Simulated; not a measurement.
# CsHg: what a guessed cell relaxes into

Where does this trial cell of CsHg go when cell and atoms are let free?

Method: DFT PBE, scalar-relativistic, plane waves, PAW.

### Step 1. The structure to begin with

It takes space group Cmmm (No. 65, orthorhombic). Conventional cell: a = 7.927 Å, b = 8.341 Å, c = 14.000 Å, α = 90.00°, β = 90.00°, γ = 90.00°. Around Cs (site symmetry mmm) lie 4 Hg at 3.96 to 4.17 Å. Around Hg (site symmetry mmm) lie 4 Cs at 3.96 to 4.17 Å.

As a file:

```cif
data_structure
_symmetry_space_group_name_H-M 'Cmmm'
_symmetry_Int_Tables_number 65
_cell_length_a 7.9271
_cell_length_b 8.3411
_cell_length_c 14.0000
_cell_angle_alpha 90.000
_cell_angle_beta 90.000
_cell_angle_gamma 90.000
_cell_volume 925.70
loop_
_atom_site_label
_atom_site_type_symbol
_atom_site_symmetry_multiplicity
_atom_site_Wyckoff_symbol
_atom_site_fract_x
_atom_site_fract_y
_atom_site_fract_z
_atom_site_occupancy
Cs1 Cs 2 d 0.00000 0.00000 0.50000 1
Hg1 Hg 2 c 0.50000 0.00000 0.50000 1
```

Recipe of the guess: random sheet by layer group and Wyckoff sites. Its size is a rough estimate.

Only a and b are periodic; c spans vacuum, so the box's volume, pressure and space group aren't properties of the sheet.

### Step 2. The guess as it stands, on a coarse mesh

File input.yaml:

```yaml
crystal:
  lattice:
    - [5.753566, 0.0, 0.0]
    - [-0.292644, 5.746119, 0.0]
    - [0.0, 0.0, 14.0]
  atoms:
    - { symbol: Cs, position: [0.0, 0.0, 0.5] }
    - { symbol: Hg, position: [0.5, 0.5, 0.5] }
  periodic: [true, true, false]
basis:
  ecutwfc: 420
kpoints:
  mp_grid: { grid: [4, 4, 1] }
hamiltonian:
  xc: pbe
scf:
  occupations: { method: gaussian, width: 0.1 }
  lower_state_search: "off"
output:
  forces: true
  stress: true
  eigenvalues: true
```

On the command line:

```sh
$ dft run input.yaml --threads 1 --pin off --max-ram 2048MiB --backend cpu --events-out ev --progress --plain --runs-dir out
```

The program printed, cut to the lines that bear on the results:

```text
[...]
SCF converged after 9 iterations
Free energy (F): -19484.100965 eV
[...]
E sigma→0 (E₀):  -19484.090394 eV
Entropy (-TS):   -0.021142 eV (-10.571 meV/atom)
Fermi energy:    -1.884656 eV
[...]
--- Forces (eV/Å), atoms counted from 1 ---
  atom   1  Cs     0.00000000    -0.00000000     0.00000000
  atom   2  Hg     0.00000000    -0.00000000     0.00000000
[...]
--- 2D stress c σ (N/m, compression-positive) ---
       -0.141109       0.101239       0.000000
        0.101239      -0.130797       0.000000
        0.000000       0.000000       0.000000
  P = ½ c Tr σ = -0.1360 N/m
--- Band table (eV; the first three rows and the last of 7) ---
  k-point 0: bands = ["-117.5093", "-65.9733", "-65.9461", "-65.9385", "-25.8000", "-12.6970", "-12.5635", "-12.5572", "-9.3960", "-9.3777", "-9.3726", "-9.3634", "-9.3602", "-6.7716", "-1.6602", "-1.0320 (-1.0328°)", "-0.2493", "-0.0844", "-0.0169"]
[...]
  ° read free of the cell's end (the report's vacuum.weakly_bound_levels)
```

Wall time 9.4 s (1 thread of Arm Neoverse V1, shared host); peak memory 0.7 GiB.

From the probe: largest force 0.00 eV/Å, gap on this mesh none (metal). A guess like this is first relaxed loosely on the coarse mesh.

### Step 3. Rough relaxation on the coarse mesh

Changes to input.yaml since step 2:

```diff
@@ -22 +22,6 @@
   eigenvalues: true
+relax:
+  adjacent_minimum: "off"
+  f_tol: 0.04
+  max_steps: 70
+  cell: { stress_2d_tol: 0.16 }
```

On the command line:

```sh
$ dft run input.yaml --threads 1 --pin off --max-ram 2048MiB --backend cpu --events-out ev --progress --plain --runs-dir out
```

The program printed:

```text
Warning: crystal.periodic: the lattice vector that does not repeat stood 0.000° off the slab's normal, 14.000 Å along it as the deck builds it. The run solves the slab on a vector along the normal, 23.800 Å long, with every atom where it was (on the deck's vector they left 14.00 Å outside them, and the widest stretch free of ions among them is 0.00 Å). A fractional position that the run reports is one of the run's cell, which starts as this one, and not of the deck's: it goes into a deck with that cell's vectors. The slab on that cell runs as it stands in a deck that lists each atom with its symbol and moment, types crystal.periodic and leaves out crystal.checkpoint, crystal.saddle_side, crystal.structure_sha256, crystal.space_group, crystal.setting, crystal.reduce_to_primitive, crystal.supercell, crystal.defects and each atom's wyckoff. Where those keys changed the vectors of the plane, lay the indices of each lattice_plane and lattice_line anew on these rows. Along the normal they count this vector already. An outside_sphere can name other atoms there (type this run's as sites). In the order of the run's atom list the slab is: crystal.lattice: [[5.753566, 0.0, 0.0], [-0.292644, 5.746119, 0.0], [0.0, -0.0, 23.8]]; position: [0.0, 0.0, 0.2941176470588235]; position: [0.49999999999999994, 0.49999999999999994, 0.2941176470588235];
Warning: RAYON_NUM_THREADS=1 ignored (pool sized by the plan → 1); use --threads N
crystal.periodic: the lattice vector that does not repeat stood 0.000° off the slab's normal, 14.000 Å along it as the deck builds it. The run solves the slab on a vector along the normal, 23.800 Å long, with every atom where it was (on the deck's vector they left 14.00 Å outside them, and the widest stretch free of ions among them is 0.00 Å). A fractional position that the run reports is one of the run's cell, which starts as this one, and not of the deck's: it goes into a deck with that cell's vectors. The slab on that cell runs as it stands in a deck that lists each atom with its symbol and moment, types crystal.periodic and leaves out crystal.checkpoint, crystal.saddle_side, crystal.structure_sha256, crystal.space_group, crystal.setting, crystal.reduce_to_primitive, crystal.supercell, crystal.defects and each atom's wyckoff. Where those keys changed the vectors of the plane, lay the indices of each lattice_plane and lattice_line anew on these rows. Along the normal they count this vector already. An outside_sphere can name other atoms there (type this run's as sites). In the order of the run's atom list the slab is: crystal.lattice: [[5.753566, 0.0, 0.0], [-0.292644, 5.746119, 0.0], [0.0, -0.0, 23.8]]; position: [0.0, 0.0, 0.2941176470588235]; position: [0.49999999999999994, 0.49999999999999994, 0.2941176470588235];
Engine: dft, aarch64-unknown-linux-gnu
Pseudopotentials: kind: paw
Pseudopotential: Cs, paw, valence charge 9, recommended cutoff 420 eV (normal), Cs.paw
Pseudopotential: Hg, paw, valence charge 20, recommended cutoff 420 eV (normal), Hg.paw
Functional definition: PBE
  parameter kappa = 0.804
  parameter beta = 0.06672455060314922
  exchange = pbe_x(kappa = kappa, mu = beta*pi^2/3)
  correlation = pbe_c(beta = beta)
Crystal: 2 atoms, lattice volume = 786.844 Å³
Basis set: ecut = 420 eV, 15375 PW (Γ), exchange–correlation on 80×80×320 points (8 copies of the dense FFT grid, shifted against one another)
Bands: 19, of which v1, the nominal top of the filled ones, is band 15 counted from 1 (14 counted from 0)
Symmetry: 8 space group operations
Space group: Cmmm (ITA 65), of the structure as read, at distance tolerance 9.2e-5 Å
k-points: 7 of 16
Non-local potential: Cs, projectors of the file, l = 0: 3, l = 1: 2, l = 2: 2, l = 3: 2
Non-local potential: Hg, projectors of the file, l = 0: 3, l = 1: 2, l = 2: 2, l = 3: 1
PAW form: soft (Blöchl's): semilocal exchange-correlation on the pseudo side does not see the compensation charge
PAW one-centre angular grid: Cs, 194 points (default); XC on 64 Gauss nodes
PAW one-centre angular grid: Hg, 590 points (default); XC on 64 Gauss nodes
Initial density: superposition of atomic densities (neutral atoms: chi_scale 0, normalization atom), corrected by the library's trained network
Initial wavefunctions: pseudopotential atomic-orbital guess
Functional: x = pbe(κ = 0.804, μ = 0.2195149727645171), c = pbe(β = 0.06672455060314922)
SCF iter   1: F=—  HF=-19484.096828 eV  |F-HF|=—  |Δ(HF+E_count)|=         —  Δρ=9.20e-4  dr2=2.54e-2  ethr=1.77e-3  ⟨swp⟩=13.4  Hψ=1052  notcnv=0
preconditioner: auto → LDOS  [metal: Δε(μ)=0.043 eV  Ē_g=9.024 eV  σ=0.100 eV  W_gap=0.23  n_scr=52 (ndim 8)  ℏωp=5.8 eV  f_vac=0.769  D(μ)=4.14/eV (n_scr^D=6)  β→1.0]
SCF iter   2: F=—  HF=-19484.098989 eV  |F-HF|=—  |Δ(HF+E_count)|=   2.16e-3  Δρ=7.32e-4  dr2=9.80e-3  ethr=8.75e-5  ⟨swp⟩=2.6  Hψ=270  notcnv=0
SCF iter   3: F=—  HF=-19484.101867 eV  |F-HF|=—  |Δ(HF+E_count)|=   2.88e-3  Δρ=8.20e-4  dr2=7.07e-3  ethr=3.38e-5  ⟨swp⟩=2.0  Hψ=236  notcnv=0
SCF iter   4: F=—  HF=-19484.100803 eV  |F-HF|=—  |Δ(HF+E_count)|=   1.06e-3  Δρ=2.25e-4  dr2=8.11e-4  ethr=2.44e-5  ⟨swp⟩=2.6  Hψ=274  notcnv=0
SCF iter   5: F=—  HF=-19484.101004 eV  |F-HF|=—  |Δ(HF+E_count)|=   2.01e-4  Δρ=3.24e-5  dr2=3.64e-5  ethr=2.80e-6  ⟨swp⟩=3.0  Hψ=272  notcnv=0
SCF iter   6: F=—  HF=-19484.100964 eV  |F-HF|=—  |Δ(HF+E_count)|=   4.02e-5  Δρ=1.30e-5  dr2=3.36e-6  ethr=1.26e-7  ⟨swp⟩=2.6  Hψ=245  notcnv=0
SCF iter   7: F=—  HF=-19484.100965 eV  |F-HF|=—  |Δ(HF+E_count)|=   1.19e-6  Δρ=5.99e-6  dr2=8.09e-7  ethr=1.16e-8  ⟨swp⟩=2.6  Hψ=185  notcnv=0
SCF iter   8: F=—  HF=-19484.100965 eV  |F-HF|=—  |Δ(HF+E_count)|=   3.19e-7  Δρ=2.36e-6  dr2=1.27e-7  ethr=2.79e-9  ⟨swp⟩=2.4  Hψ=186  notcnv=0
SCF iter   9: F=-19484.100965 eV  HF=-19484.100965 eV  |F-HF|=6.70e-9  |Δ(HF+E_count)|=   7.07e-8  Δρ=6.10e-7  dr2=5.98e-9  ethr=3.45e-10  ⟨swp⟩=11.6  Hψ=756  notcnv=0
SCF 1 converged in 9 iterations: F = -19484.100965 eV  dr2 = 5.98e-9
relax step   1: F+E_penalty+E_count = -19484.10096533 eV  Δ(F+E_penalty+E_count) = +0.000e0 eV  max|allowed force component| = 1.026e-28 eV/Å  Δτ_max = 0.0000 Å  P = -0.136 N/m  Ω = 786.844 Å³  fix = [c, alpha, beta]  reactions: c +0.000 N/m  (9 SCF iters, dr2 threshold 1.00e-7 eV, accepted)
Crystal: 2 atoms, lattice volume = 783.771 Å³
Basis set: ecut = 420 eV, 15295 PW (Γ), exchange–correlation on 80×80×320 points (8 copies of the dense FFT grid, shifted against one another)
Initial density: handed on by an earlier stage of this run
Initial wavefunctions: those handed on with the density
iter 1 solved again at ethr=2.87e-7 eV; its pass at ethr=3.10e-3 eV (dr2=8.33e-5 eV) is discarded
SCF iter   1: F=—  HF=-19484.102668 eV  |F-HF|=—  |Δ(HF+E_count)|=         —  Δρ=2.41e-5  dr2=1.31e-5  ethr=2.87e-7  ⟨swp⟩=4.0  Hψ=891  notcnv=0
preconditioner: auto → LDOS  [insulator: Δε(μ)=0.178 eV  Ē_g=9.080 eV  σ=0.100 eV  W_gap=0.51  n_scr=52 (ndim 8)  ℏωp=5.8 eV  f_vac=0.789  D(μ)=4.23/eV (n_scr^D=6)  ε∞_Penn≈1.4  β→1.0]
SCF iter   2: F=—  HF=-19484.102665 eV  |F-HF|=—  |Δ(HF+E_count)|=   2.42e-6  Δρ=2.79e-5  dr2=8.36e-6  ethr=4.51e-8  ⟨swp⟩=2.0  Hψ=190  notcnv=0
SCF iter   3: F=—  HF=-19484.102665 eV  |F-HF|=—  |Δ(HF+E_count)|=   7.02e-7  Δρ=1.25e-5  dr2=2.55e-6  ethr=2.88e-8  ⟨swp⟩=2.1  Hψ=196  notcnv=0
SCF iter   4: F=—  HF=-19484.102665 eV  |F-HF|=—  |Δ(HF+E_count)|=   3.08e-7  Δρ=4.74e-6  dr2=6.27e-7  ethr=8.78e-9  ⟨swp⟩=2.4  Hψ=187  notcnv=0
SCF iter   5: F=-19484.102665 eV  HF=-19484.102665 eV  |F-HF|=1.20e-9  |Δ(HF+E_count)|=   8.71e-9  Δρ=9.84e-7  dr2=2.99e-8  ethr=4.86e-10  ⟨swp⟩=5.9  Hψ=680  notcnv=0
SCF 2 converged in 5 iterations: F = -19484.102665 eV  dr2 = 2.99e-8
relax step   2: F+E_penalty+E_count = -19484.10266507 eV  Δ(F+E_penalty+E_count) = -1.700e-3 eV  max|allowed force component| = 4.733e-30 eV/Å  Δτ_max = 0.0000 Å  P = -0.128 N/m  Ω = 783.771 Å³  energy of the carried Pulay correction = +3.031e-5 eV  fix = [c, alpha, beta]  reactions: c +0.000 N/m  (5 SCF iters, dr2 threshold 1.41e-7 eV, accepted)
Crystal: 2 atoms, lattice volume = 740.953 Å³
Basis set: ecut = 420 eV, 14499 PW (Γ), exchange–correlation on 80×80×320 points (8 copies of the dense FFT grid, shifted against one another)
iter 1 solved again at ethr=8.01e-6 eV; its pass at ethr=3.10e-3 eV (dr2=2.32e-3 eV) is discarded
SCF iter   1: F=—  HF=-19484.115109 eV  |F-HF|=—  |Δ(HF+E_count)|=         —  Δρ=3.46e-4  dr2=2.50e-3  ethr=8.01e-6  ⟨swp⟩=3.6  Hψ=1042  notcnv=0
preconditioner: auto → LDOS  [insulator: Δε(μ)=0.202 eV  Ē_g=9.092 eV  σ=0.100 eV  W_gap=0.59  n_scr=50 (ndim 8)  ℏωp=5.9 eV  f_vac=0.787  D(μ)=4.10/eV (n_scr^D=6)  ε∞_Penn≈1.4  β→1.0]
SCF iter   2: F=—  HF=-19484.115340 eV  |F-HF|=—  |Δ(HF+E_count)|=   2.31e-4  Δρ=4.04e-4  dr2=1.65e-3  ethr=8.01e-6  ⟨swp⟩=3.0  Hψ=229  notcnv=0
SCF iter   3: F=—  HF=-19484.115188 eV  |F-HF|=—  |Δ(HF+E_count)|=   1.52e-4  Δρ=1.90e-4  dr2=5.33e-4  ethr=5.70e-6  ⟨swp⟩=2.1  Hψ=229  notcnv=0
SCF iter   4: F=—  HF=-19484.115192 eV  |F-HF|=—  |Δ(HF+E_count)|=   4.51e-6  Δρ=6.13e-5  dr2=1.16e-4  ethr=1.84e-6  ⟨swp⟩=2.3  Hψ=208  notcnv=0
SCF iter   5: F=—  HF=-19484.115142 eV  |F-HF|=—  |Δ(HF+E_count)|=   5.06e-5  Δρ=1.74e-5  dr2=6.90e-6  ethr=3.98e-7  ⟨swp⟩=2.6  Hψ=206  notcnv=0
SCF iter   6: F=—  HF=-19484.115141 eV  |F-HF|=—  |Δ(HF+E_count)|=   5.35e-7  Δρ=2.91e-6  dr2=2.21e-7  ethr=2.38e-8  ⟨swp⟩=2.4  Hψ=228  notcnv=0
iter 7 did not close the SCF: its close was put off until two iterations running show no level that it waits for move by more than its bar (scf_convergence_deferred on its scf_iter line)
SCF iter   7: F=-19484.115141 eV  HF=-19484.115141 eV  |F-HF|=1.41e-8  |Δ(HF+E_count)|=   7.23e-8  Δρ=1.33e-6  dr2=3.11e-8  ethr=4.40e-10  ⟨swp⟩=13.4  Hψ=721  notcnv=0
iter 8 did not close the SCF: its close was put off until two iterations running show no level that it waits for move by more than its bar (scf_convergence_deferred on its scf_iter line)
SCF iter   8: F=-19484.115141 eV  HF=-19484.115141 eV  |F-HF|=2.96e-9  |Δ(HF+E_count)|=   1.62e-8  Δρ=5.00e-7  dr2=5.19e-9  ethr=1.07e-10  ⟨swp⟩=2.6  Hψ=422  notcnv=0
SCF iter   9: F=-19484.115141 eV  HF=-19484.115141 eV  |F-HF|=4.04e-10  |Δ(HF+E_count)|=   4.16e-9  Δρ=1.90e-7  dr2=4.24e-10  ethr=1.79e-11  ⟨swp⟩=2.3  Hψ=440  notcnv=0
SCF 3 converged in 9 iterations: F = -19484.115141 eV  dr2 = 4.24e-10
relax step   3: F+E_penalty+E_count = -19484.11514130 eV  Δ(F+E_penalty+E_count) = -1.248e-2 eV  max|allowed force component| = 1.409e-26 eV/Å  Δτ_max = 0.0000 Å  P = +0.022 N/m  Ω = 740.953 Å³  energy of the carried Pulay correction = +4.654e-4 eV  fix = [c, alpha, beta]  reactions: c +0.000 N/m  (9 SCF iters, dr2 threshold 1.28e-7 eV, accepted)
Initial wavefunctions: pseudopotential atomic-orbital guess (no wavefunctions were taken with the density)
iter 1 solved again at ethr=2.24e-6 eV; its pass at ethr=3.10e-3 eV (dr2=6.48e-4 eV) is discarded
SCF iter   1: F=—  HF=-19484.114687 eV  |F-HF|=—  |Δ(HF+E_count)|=         —  Δρ=3.24e-5  dr2=1.26e-6  ethr=2.24e-6  ⟨swp⟩=5.1  Hψ=1421  notcnv=0
eigensolver tolerance schedule: the retry pair's looser diagonalisation over-reported the residual by 514.28 of it (diagonalisation noise at 0.59 of the residual, at the tolerance the schedule requests for it); recorded, not acted on — ethr = c·dr2/N_el stays at c = 1.0e-1
preconditioner: auto → LDOS  [insulator: Δε(μ)=0.200 eV  Ē_g=9.097 eV  σ=0.100 eV  W_gap=0.59  n_scr=50 (ndim 8)  ℏωp=5.9 eV  f_vac=0.790  D(μ)=4.13/eV (n_scr^D=6)  ε∞_Penn≈1.4  β→1.0]
SCF iter   2: F=—  HF=-19484.114643 eV  |F-HF|=—  |Δ(HF+E_count)|=   4.40e-5  Δρ=9.56e-6  dr2=4.79e-7  ethr=4.34e-9  ⟨swp⟩=3.6  Hψ=313  notcnv=0
SCF iter   3: F=—  HF=-19484.114643 eV  |F-HF|=—  |Δ(HF+E_count)|=   1.18e-7  Δρ=4.52e-6  dr2=1.54e-7  ethr=1.65e-9  ⟨swp⟩=2.1  Hψ=234  notcnv=0
SCF iter   4: F=—  HF=-19484.114643 eV  |F-HF|=—  |Δ(HF+E_count)|=   3.52e-8  Δρ=1.20e-6  dr2=1.09e-8  ethr=5.30e-10  ⟨swp⟩=2.9  Hψ=252  notcnv=0
SCF iter   5: F=—  HF=-19484.114643 eV  |F-HF|=—  |Δ(HF+E_count)|=   1.77e-9  Δρ=2.41e-7  dr2=6.31e-10  ethr=3.77e-11  ⟨swp⟩=2.4  Hψ=229  notcnv=0
SCF iter   6: F=-19484.114643 eV  HF=-19484.114643 eV  |F-HF|=2.47e-10  |Δ(HF+E_count)|=  6.18e-11  Δρ=3.84e-8  dr2=2.79e-11  ethr=1.00e-12  ⟨swp⟩=11.0  Hψ=716  notcnv=0
SCF 4 converged in 6 iterations: F = -19484.114643 eV  dr2 = 2.79e-11
relax step   4: F+E_penalty+E_count = -19484.11464270 eV  Δ(F+E_penalty+E_count) = +4.986e-4 eV  max|allowed force component| = 1.414e-26 eV/Å  Δτ_max = 0.0000 Å  P = +0.022 N/m  Ω = 740.953 Å³  fix = [c, alpha, beta]  reactions: c +0.000 N/m  stress off target by 3.27e-2 N/m on what of the cell is left free  SCF on the basis re-selected at this cell (its energy is not comparable with the rows above)  (6 SCF iters)
basis re-selected at this cell: Δ(F+E_penalty+E_count) = +4.986e-4 eV, ΔP = +0.000 N/m vs the last step (what re-selecting the basis moved, of the pressure what is left beyond the Pulay correction that the steps carried, after the strain that the cell walked since its last selection, with what the two solves' SCF thresholds leave and, on support functions, any second-order correction that the steps lacked; it is no measure of the basis error at this ecutwfc). This SCF's stress stands 3.27e-2 N/m from its target on what of the cell is left free (relax.cell.stress_2d_tol is 1.60e-1 N/m) and its largest allowed force component is 1.41e-26 eV/Å (relax.f_tol is 4.00e-2 eV/Å): within both
SCF converged after 6 iterations
Free energy (F): -19484.114643 eV
Harris-Foulkes:  -19484.114643 eV  (|F-HF|=2.47e-10)
Internal energy: -19484.093971 eV  (E = F + TS)
E sigma→0 (E₀):  -19484.104307 eV
Entropy (-TS):   -0.020671 eV (-10.336 meV/atom)
Fermi energy:    -1.844700 eV
--- Per-component energies (eV) ---
  E_band       = -866.350787
  E_kinetic    = 746.581086
  E_local      = -17191.130480  (includes V_loc(G=0)·N_el)
  E_nonlocal   = 102.538801
  E_hartree    = 8163.987588
  E_xc         = -393.480933
  E_vxc        = -386.778523  (∫ρ·V_xc dr)
  E_paw        = -15012.462125  (= ΣΔE_a)
  E_vpaw       = -465.537595  (= ΣTr[D̂ρ^β])
  E_aug_tail   = 0.000928  (compensation charges beyond the density's cutoff)
  E_ewald      = 4099.871164
  E_smearing   = -0.020671  (= −TS)
  E_closure    = 0.000000  (closes the sum)
  Σ components = -19484.114643   (vs F -19484.114643, Δ=0.00e0)
--- Forces (eV/Å), atoms counted from 1 ---
  atom   1  Cs     0.00000000    -0.00000000     0.00000000
  atom   2  Hg    -0.00000000    -0.00000000     0.00000000
  max |Σ_I F_I| component: 1.96e-26 eV/Å
--- 2D stress c σ (N/m, compression-positive) ---
        0.021450       0.010664       0.000000
        0.010664       0.022536       0.000000
        0.000000       0.000000       0.000000
  P = ½ c Tr σ = 0.0220 N/m
--- Band table (eV; the first three rows and the last of 7) ---
  k-point 0: bands = ["-117.5272", "-65.9903", "-65.9595", "-65.9587", "-25.6806", "-12.5904", "-12.4455", "-12.4442", "-9.4091", "-9.4040", "-9.3879", "-9.3864", "-9.3848", "-6.8399", "-1.6919", "-0.9912 (-0.9922°)", "-0.2020 (-0.2020°)", "0.0851", "0.1081"]
  k-point 1: bands = ["-117.5272", "-65.9903", "-65.9595", "-65.9587", "-25.6797", "-12.5881", "-12.4957", "-12.4520", "-9.3960", "-9.3882", "-9.3863", "-9.3740", "-9.3717", "-6.6288", "-1.7535", "-1.6004", "-0.5501 (-0.5516°)", "-0.5420", "0.1928"]
  k-point 2: bands = ["-117.5272", "-65.9903", "-65.9595", "-65.9587", "-25.6788", "-12.5857", "-12.5448", "-12.4592", "-9.3887", "-9.3859", "-9.3844", "-9.3586", "-9.3435", "-6.3816", "-2.5292", "-1.5030", "-0.9472", "0.0097", "0.1817"]
  k-point 6: bands = ["-117.5272", "-65.9903", "-65.9595", "-65.9587", "-25.6773", "-12.5785", "-12.5051", "-12.5044", "-9.4021", "-9.3994", "-9.3946", "-9.3931", "-9.3461", "-6.5362", "-1.2757", "-1.2585", "-0.5538", "0.0462", "0.0555"]
  ° read free of the cell's end (the report's vacuum.weakly_bound_levels)
--- Relaxed structure (3 steps of the walk, 3 accepted, 1 SCFs on fresh bases) ---
  F+E_penalty+E_count = -19484.11464270 eV   max|allowed force component| = 1.414e-26 eV/Å   (the final SCF, on the basis selected at the relaxed cell)
  cell:  # Å, volume = 740.9531 Å³
    - [5.578124182354644, 0.13129654900244792, 0.0]
    - [-0.15259388790996922, 5.577582207634606, 0.0]
    - [0.0, 0.0, 23.8]
  atoms:
    - { symbol: Cs, position: [-4.0776604517953284e-36, 2.0948160642793745e-36, 0.29411764705882354] }
    - { symbol: Hg, position: [0.4999999999999999, 0.49999999999999994, 0.29411764705882354] }
```

Run time: 36 s. Hardware: 1 thread of Arm Neoverse V1, shared host; peak memory 0.71 GiB.

Step by step:

| step | energy from step 1 (eV/cell) | largest force component (eV/Å) | area (Å²) |
| --- | --- | --- | --- |
| 1 | 0.0000 | 0.0000 | 33.061 |
| 2 | -0.0017 | 0.0000 | 32.932 |
| 3 | -0.0142 | 0.0000 | 31.132 |
| 4 | -0.0137 | 0.0000 | 31.132 |

Step 1 is the start. The plane-wave basis is chosen anew at step 4, where the geometry repeats and the energy can jump. The program itself set the box along c to 23.8 Å, to cut off the images.

|  | before | after |
| --- | --- | --- |
| a (Å) | 5.754 | 5.580 |
| b (Å) | 5.754 | 5.580 |
| γ (°) | 92.9 | 90.2 |
| area (Å²/atom) | 16.53 | 15.57 |
| thickness between outermost nuclei (Å) | 0.00 | 0.00 |
| shortest distance (Å) | 3.964 | 3.938 |
| layer group | cmmm (No. 47) | cmmm (No. 47) |

(Continued in part 2 of 2.)
